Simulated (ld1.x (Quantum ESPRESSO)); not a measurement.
# W: generating and testing a PAW potential

Do these settings give a usable potential? It is generated, then checked for transferability, scattering, ghosts and hardness.

Method: ld1.x (Quantum ESPRESSO) 7.5, PBE, scalar-relativistic.

## (1) The design

Typed settings, in words:

| Item | Value |
| --- | --- |
| element | tungsten (W, Z = 74) |
| type | PAW |
| frozen core | [Kr] 4d10 |
| valence charge | 28 |
| reference configuration | 4f14 5s2 5p6 5d4 6s2 6p0 |
| partial waves | 5s (bound): rcut 1.60, rcutus 1.90 bohr; 6s (bound): rcut 1.60, rcutus 1.90 bohr; 5p (bound): rcut 1.95, rcutus 2.10 bohr; 6p (bound, empty): rcut 1.95, rcutus 2.10 bohr; 5d (bound): rcut 1.60, rcutus 1.80 bohr; 5d channel at 2.05 Ry: rcut 1.60, rcutus 1.80 bohr; 4f (bound): rcut 0.85, rcutus 1.00 bohr; 4f channel at -2.1 Ry: rcut 0.85, rcutus 1.00 bohr |
| local potential | all-electron potential smoothed inside 0.85 bohr (lloc = -1) |
| core correction | Bessel-smoothed model core inside 0.80 bohr |
| augmentation charge | PSQ, radius 0.90 bohr |

An earlier all-electron run gives the scale for the radii.

All-electron outer shells of the reference configuration (PBE, scalar-relativistic, ld1.x):

| shell | level (eV) | outermost node (bohr) | outermost maximum (bohr) |
| --- | --- | --- | --- |
| 4p | -423.68 | 0.24 | 0.44 |
| 4d | -238.43 | 0.22 | 0.45 |
| 5s | -79.07 | 0.53 | 0.96 |
| 5p | -43.20 | 0.57 | 1.09 |
| 4f | -33.21 | – | 0.43 |
| 6s | -5.71 | 1.28 | 2.67 |
| 5d | -4.48 | 0.63 | 1.49 |
| 6p | -1.36 | 1.54 | 3.75 |

## (2) Generating the potential

Contents of W.in:

```
 &input
   title='W', zed=74., rel=1, dft='PBE', iswitch=3,
   config='[Xe] 4f14 5d4 6s2 6p0',
   nld=4, rlderiv=2.30, eminld=-8.0, emaxld=5.0, deld=0.04
 /
 &inputp
   pseudotype=3, lpaw=.true., tm=.true., lloc=-1, rcloc=0.85,
   nlcc=.true., new_core_ps=.true., rcore=0.80,
   which_augfun='PSQ', rmatch_augfun=0.90,
   file_pseudopw='W.UPF', file_wfcaegen='ae.wfc', file_wfcncgen='nc.wfc', file_beta='beta', file_chi='chi', file_wfcusgen='us.wfc'
 /
8
5S  1  0   2.00   0.00  1.60  1.90  0.0
6S  2  0   2.00   0.00  1.60  1.90  0.0
5P  2  1   6.00   0.00  1.95  2.10  0.0
6P  3  1   0.00   0.00  1.95  2.10  0.0
5D  3  2   4.00   0.00  1.60  1.80  0.0
5D  3  2   0.00   2.05  1.60  1.80  0.0
4F  4  3  14.00   0.00  0.85  1.00  0.0
4F  4  3   0.00  -2.10  0.85  1.00  0.0
 &test
   configts(1)='4f14 5s2 5p6 5d4 6s2 6p0'
 /
```

Command:

```bash
$ ld1.x < W.in > W.out
```

The output, W.out (without the banner and most projector matrices):

```text
     Program LD1 v.7.5
     --------------------------- All-electron run ----------------------------

     W
     scalar relativistic calculation

     atomic number is 74.00
     dft =PBE   lsd =0 sic =0 latt =0  beta=0.20 tr2=1.0E-14
     Exchange-correlation= PBE
                           (   1   4   3   4   0   0   0)
     mesh =1273 r(mesh) =  99.08072 a.u. xmin = -7.00 dx = 0.01250
     1 Ry =  13.60569312 eV, c = 137.03599908

     n l     nl                  e(Ry)          e(Ha)          e(eV)
     1 0     1S 1( 2.00)     -5108.0325     -2554.0163    -69498.3227
     2 0     2S 1( 2.00)      -881.6250      -440.8125    -11995.1197
     2 1     2P 1( 6.00)      -770.9375      -385.4687    -10489.1389
     3 0     3S 1( 2.00)      -203.0444      -101.5222     -2762.5605
     3 1     3P 1( 6.00)      -170.2715       -85.1358     -2316.6624
     4 0     4S 1( 2.00)       -41.8880       -20.9440      -569.9155
     4 1     4P 1( 6.00)       -31.1402       -15.5701      -423.6836
     3 2     3D 1(10.00)      -132.6048       -66.3024     -1804.1802
     5 0     5S 1( 2.00)        -5.8117        -2.9059       -79.0726
     5 1     5P 1( 6.00)        -3.1753        -1.5876       -43.2016
     4 2     4D 1(10.00)       -17.5243        -8.7621      -238.4301
     4 3     4F 1(14.00)        -2.4407        -1.2203       -33.2069
     5 2     5D 1( 4.00)        -0.3293        -0.1646        -4.4800
     6 0     6S 1( 2.00)        -0.4199        -0.2099        -5.7127
     6 1     6P 1( 0.00)        -0.1001        -0.0500        -1.3613

     final scf error:  6.9E-15 reached in  30 iterations

     Etot =  -32285.036163 Ry,  -16142.518081 Ha, -439260.294494 eV

     Ekin =   35580.599384 Ry,   17790.299692 Ha,  484098.716355 eV
     Encl =  -79832.739882 Ry,  -39916.369941 Ha,-1086179.759999 eV
     Eh   =   12612.479938 Ry,    6306.239969 Ha,  171601.531560 eV
     Exc  =    -645.375604 Ry,    -322.687802 Ha,   -8780.782411 eV

     normalization and overlap integrals

     s(1S/1S) =  1.000000  <r> =   0.0183  <r2> =    0.0005  r(max) =   0.0115
     s(2S/2S) =  1.000000  <r> =   0.0776  <r2> =    0.0071  r(max) =   0.0653
     s(2P/2P) =  1.000000  <r> =   0.0694  <r2> =    0.0059  r(max) =   0.0541
     s(3S/3S) =  1.000000  <r> =   0.2010  <r2> =    0.0462  r(max) =   0.1842
     s(3P/3P) =  1.000000  <r> =   0.2013  <r2> =    0.0470  r(max) =   0.1842
     s(4S/4S) =  1.000000  <r> =   0.4495  <r2> =    0.2281  r(max) =   0.4204
     s(4P/4P) =  1.000000  <r> =   0.4780  <r2> =    0.2599  r(max) =   0.4419
     s(3D/3D) =  1.000000  <r> =   0.1824  <r2> =    0.0390  r(max) =   0.1490
     s(5S/5S) =  1.000000  <r> =   1.0670  <r2> =    1.2795  r(max) =   0.9593
     s(5P/5P) =  1.000000  <r> =   1.2493  <r2> =    1.7716  r(max) =   1.0870
     s(4D/4D) =  1.000000  <r> =   0.5113  <r2> =    0.3030  r(max) =   0.4531
     s(4F/4F) =  1.000000  <r> =   0.6078  <r2> =    0.4644  r(max) =   0.4310
     s(5D/5D) =  1.000000  <r> =   2.0741  <r2> =    5.2814  r(max) =   1.4858
     s(6S/6S) =  1.000000  <r> =   3.1762  <r2> =   11.5366  r(max) =   2.6736
     s(6P/6P) =  1.000000  <r> =   4.8422  <r2> =   27.6044  r(max) =   3.7469

     ------------------------ End of All-electron run ------------------------

     --------------------- Generating PAW atomic setup --------------------

      Generating local potential from pseudized AE potential:
      Matching radius rcloc =   0.8500

      Local pseudo, rcloc= 0.857 Estimated cut-off energy=    33.65 Ry

      Computing core charge for nlcc:

       r > 0.81 : true rho core
      Core charge pseudized with two Bessel functions
      Integrated core pseudo-charge :  19.68
      Wfc-us  5S rcutus= 1.908  Estimated cut-off energy=    15.64 Ry
      Wfc-us  6S rcutus= 1.908  Estimated cut-off energy=    31.80 Ry
      Wfc-us  5P rcutus= 2.108  Estimated cut-off energy=    19.48 Ry
      Wfc-us  6P rcutus= 2.108  Estimated cut-off energy=    36.30 Ry
      Wfc-us  5D rcutus= 1.815  Estimated cut-off energy=    34.35 Ry
      Wfc-us  5D rcutus= 1.815  Estimated cut-off energy=    45.36 Ry
      Wfc-us  4F rcutus= 0.996  Estimated cut-off energy=   161.59 Ry
      Wfc-us  4F rcutus= 0.996  Estimated cut-off energy=   165.62 Ry

     Required augmentation: PSQ   radius:    0.900000

     Q pseudized with Bessel functions
     Expected ecutrho=     754.5238 due to l1=  3   l2=  3

     Estimated PAW energy =-1308.971813 Ryd

     The PAW screened D coefficients
    21.15927    16.71947     0.00000     0.00000     0.00000     0.00000
     0.00000     0.00000
    16.71947    12.02232     0.00000     0.00000     0.00000     0.00000
     0.00000     0.00000
     0.00000     0.00000     2.06150     2.96453     0.00000     0.00000
     0.00000     0.00000
     0.00000     0.00000     2.96453     2.09877     0.00000     0.00000
     0.00000     0.00000
     0.00000     0.00000     0.00000     0.00000     0.80524     0.82997
     0.00000     0.00000
     0.00000     0.00000     0.00000     0.00000     0.82997     0.87524
     0.00000     0.00000
     0.00000     0.00000     0.00000     0.00000     0.00000     0.00000
    -4.78161    -2.49905
     0.00000     0.00000     0.00000     0.00000     0.00000     0.00000
    -2.49905    -1.30464

     The PAW descreened D coefficients (US)
    19.12449     0.73022     0.00000     0.00000     0.00000     0.00000
     0.00000     0.00000
     0.73022    -0.99846     0.00000     0.00000     0.00000     0.00000
     0.00000     0.00000
     0.00000     0.00000    15.14824     0.43207     0.00000     0.00000
     0.00000     0.00000
     0.00000     0.00000     0.43207    -0.87194     0.00000     0.00000
     0.00000     0.00000
     0.00000     0.00000     0.00000     0.00000     2.16941     2.17253
     0.00000     0.00000
     0.00000     0.00000     0.00000     0.00000     2.17253     2.20421
     0.00000     0.00000
     0.00000     0.00000     0.00000     0.00000     0.00000     0.00000
    27.10030    15.60833
     0.00000     0.00000     0.00000     0.00000     0.00000     0.00000
    15.60833     8.71220

     ------------------- End of pseudopotential generation -------------------

     [... the all-electron block is printed once more ...]


     Computing logarithmic derivative in   2.28692
     Computing logarithmic derivative in   2.28692
     Computing the partial wave expansion
     R is outside the sphere for l=    0 j= 0.00
     R is outside the sphere for l=    0 j= 0.00
     R is outside the sphere for l=    1 j= 0.00
     R is outside the sphere for l=    1 j= 0.00
     R is outside the sphere for l=    2 j= 0.00
     R is outside the sphere for l=    2 j= 0.00
     R is outside the sphere for l=    3 j= 0.00
     R is outside the sphere for l=    3 j= 0.00

     ---------------------- Testing the pseudopotential ----------------------

     W
     scalar relativistic calculation

     atomic number is 74.00   valence charge is 28.00
     dft = SLA  PW   PBX  PBC   lsd =0 sic =0 latt =0  beta=0.20 tr2=1.0E-14
     mesh =1273 r(mesh) =  99.08072 xmin = -7.00 dx = 0.01250

     n l     nl             e AE (Ry)        e PS (Ry)    De AE-PS (Ry)
     4 3     4F   1(14.00)       -2.44067       -2.44071        0.00004
     1 0     5S   1( 2.00)       -5.81173       -5.81170       -0.00003
     2 1     5P   1( 6.00)       -3.17526       -3.17523       -0.00003
     3 2     5D   1( 4.00)       -0.32927       -0.32927       -0.00001
     2 0     6S   1( 2.00)       -0.41988       -0.41987       -0.00000
     3 1     6P   1( 0.00)       -0.10005       -0.10005       -0.00000

     eps = 8.1E-15  iter =  8

     Etot =  -32285.036163 Ry,  -16142.518081 Ha, -439260.294494 eV
     Etotps = -1308.972020 Ry,    -654.486010 Ha,  -17809.471617 eV

     Ekin =    1281.491736 Ry,     640.745868 Ha,   17435.583293 eV
     Encl =   -2642.115541 Ry,   -1321.057770 Ha,  -35947.813240 eV
     Ehrt =     697.027262 Ry,     348.513631 Ha,    9483.539027 eV
     Ecxc =    -645.375478 Ry,    -322.687739 Ha,   -8780.780697 eV
     (Ecc =     -75.485679 Ry,     -37.742840 Ha,   -1027.034988 eV)

     ---------------------- End of pseudopotential test ----------------------
```

Wall time 2.9 s (1 thread of Neoverse-V1, shared host). (Generation and the later configuration tests together.)

All-electron and pseudo partial waves u(r) = r·R(r), from the program's wave files:

```tsv
r (bohr)	5d AE	5d PS
0.105	0.2124	0.0015
0.210	0.0042	0.0118
0.315	-0.2703	0.0382
0.420	-0.3167	0.0848
0.525	-0.1939	0.1523
0.630	-0.0045	0.2376
0.735	0.1886	0.3346
0.840	0.3572	0.4350
0.945	0.4918	0.5300
1.050	0.5925	0.6121
1.155	0.6627	0.6759
1.260	0.7076	0.7189
1.365	0.7323	0.7419
1.470	0.7413	0.7480
1.575	0.7385	0.7417
1.680	0.7270	0.7278
1.785	0.7094	0.7094
1.890	0.6875	0.6875
1.995	0.6628	0.6628
2.100	0.6364	0.6364
2.205	0.6091	0.6091
2.310	0.5814	0.5814
2.415	0.5539	0.5539
2.520	0.5267	0.5267
2.625	0.5002	0.5002
2.730	0.4744	0.4744
```

(Part 1 of 2 ends here.)
